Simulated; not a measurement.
# Mo2W: one candidate structure, part 3 of 3

Where does Mo2W go from the start given, cadmium chloride type (R-3m, No. 166)?

DFT PBE, scalar-relativistic, plane waves, PAW.

## (6) Checking the result

This run ends as converged, with warnings (symmetry narrowed by mesh). Its log warns: «crystal.symmetry: narrowed to the stabiliser of the k-point mesh — unitary ops 12 → 2; excluded 10 operations that carry a point of the 18×17×19 mesh (shift [0, 0 ...»

Look at the input: kpoints.mp_grid.grid is [18, 17, 19]. What could go wrong: uneven k-mesh. No harm here: the energy lies within 1 meV an atom of the sound run's.

The way back: set kpoints.mp_grid.grid to [18, 18, 18].

| run | ending | energy change | pressure (GPa) | gap (eV) | force (eV/Å) | cycles | time |
| --- | --- | --- | --- | --- | --- | --- | --- |
| step 4 | converged | 0 | 0.0 | 0.00 | 0.01 | - | 1.7 min |
| altered | converged | +0.5 meV/atom | 0.1 | 0.00 | 0.02 | 6 | 71 s |

Changing the k-point mesh moves the energy by +0.5 meV/atom. The energy is not variational in the mesh, so the sign tells nothing.

## (7) Results

What follows sums up all 3 parts. Changes of volume or cell count from the first structure of part 1.

Formation energies count from the elements, computed with the same settings in runs not shown here.

| quantity | value |
| --- | --- |
| cell (conventional) | a = 2.975 Å, b = 2.975 Å, c = 19.118 Å, α = 90.00°, β = 90.00°, γ = 120.00° |
| space group | R-3m (No. 166) |
| volume | 16.28 Å³/atom |
| gap on the mesh | none (metal) |
| formation energy from the elements | +0.470 eV/atom |

In words: The space group stayed R-3m, and from the first guess the volume went from 15.68 to 16.28 Å³/atom. The formation energy of +0.47 eV/atom is positive, so the elements lie lower than this structure; another structure of the compound can lie lower. Spin-orbit coupling is left out for W.

Timing: 4 timed runs behind this (inputs of 3 atoms) took 1 s to 1.7 min of wall time each, on one thread of Intel Xeon 6975P-C (Granite Rapids). Of these: PBE single point, 1 s; PBE cell relaxation (2 runs), 16 s to 1.7 min each. Launch command: `dft run input.yaml --threads 1 --pin off --max-ram 2560MiB --backend cpu --events-out ev --progress --plain --runs-dir out`. The times give a sense of scale, and aren't a controlled comparison. The hosts were shared, and the program was a development build.
